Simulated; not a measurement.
# V2S2N: the cost of one run

Computed with an electronic-structure code (DFT PBE+D3(BJ), scalar-relativistic, plane waves, PAW, unless a step's input says otherwise).

## (1) The system as given

The structure is trigonal, space group P-3m1 (No. 164). Conventional cell: a = 2.964 Å, b = 2.964 Å, c = 22.918 Å, α = 90.00°, β = 90.00°, γ = 120.00°. V (site symmetry 3m) is surrounded by 3 N at 2.09 Å and 3 S at 2.46 Å. N (site symmetry -3m) is surrounded by 6 V at 2.09 Å. Around S (site symmetry 3m) lie 3 V at 2.46 Å.

Coordinates:

```cif
data_structure
_symmetry_space_group_name_H-M 'P 1'
_symmetry_Int_Tables_number 1
_cell_length_a 2.9635
_cell_length_b 2.9635
_cell_length_c 22.9183
_cell_angle_alpha 90.000
_cell_angle_beta 90.000
_cell_angle_gamma 120.000
_cell_volume 174.32
loop_
_atom_site_label
_atom_site_type_symbol
_atom_site_fract_x
_atom_site_fract_y
_atom_site_fract_z
_atom_site_occupancy
V1 V 0.33333 0.66667 0.55214 1
V2 V 0.66667 0.33333 0.44786 1
N1 N 0.00000 0.00000 0.50000 1
S1 S 0.66667 0.33333 0.62912 1
S2 S 0.33333 0.66667 0.37088 1
```

Free-standing sheet.

## (2) Relaxing the sheet and its cell in the plane

Input file input.yaml:

```yaml
crystal:
  lattice:
    - [2.96354, 0.0, 0.0]
    - [-1.48177, 2.56650093, 0.0]
    - [0.0, 0.0, 22.9183453648]
  atoms:
    - { symbol: V, position: [0.33333333, 0.66666667, 0.5521420215], spin: 2.0 }
    - { symbol: V, position: [0.66666667, 0.33333333, 0.4478579785], spin: 2.0 }
    - { symbol: "N", position: [0.0, 0.0, 0.5] }
    - { symbol: S, position: [0.66666667, 0.33333333, 0.629118077] }
    - { symbol: S, position: [0.33333333, 0.66666667, 0.370881923] }
basis:
  ecutwfc: 420.0
  fft_grid_basis: typed
kpoints:
  mp_grid: { grid: [15, 15, 1] }
hamiltonian:
  xc: pbe
  dispersion: d3bj
scf:
  occupations: { method: gaussian, width: 0.05 }
output:
  forces: true
  eigenvalues: true
  populations: true
  stress: true
efield:
  axis: 3
  dipole_correction: true
  ramp_width: 0.04
magnetization:
  spin_polarized: true
relax:
  adjacent_minimum: "off"
  f_tol: 0.02
  max_steps: 60
  cell: { fix: [c, alpha, beta], stress_tol: 0.05 }
```

Launch:

```sh
> dft run input.yaml --threads 1 --pin off --max-ram 2211MiB --backend cpu --events-out ev --progress --plain --runs-dir out
```

Q: Estimate wall time and peak memory on 1 thread of Intel Xeon Platinum 8488C (Sapphire Rapids), shared host.

About 3.8 min, with a peak of 0.64 GiB.
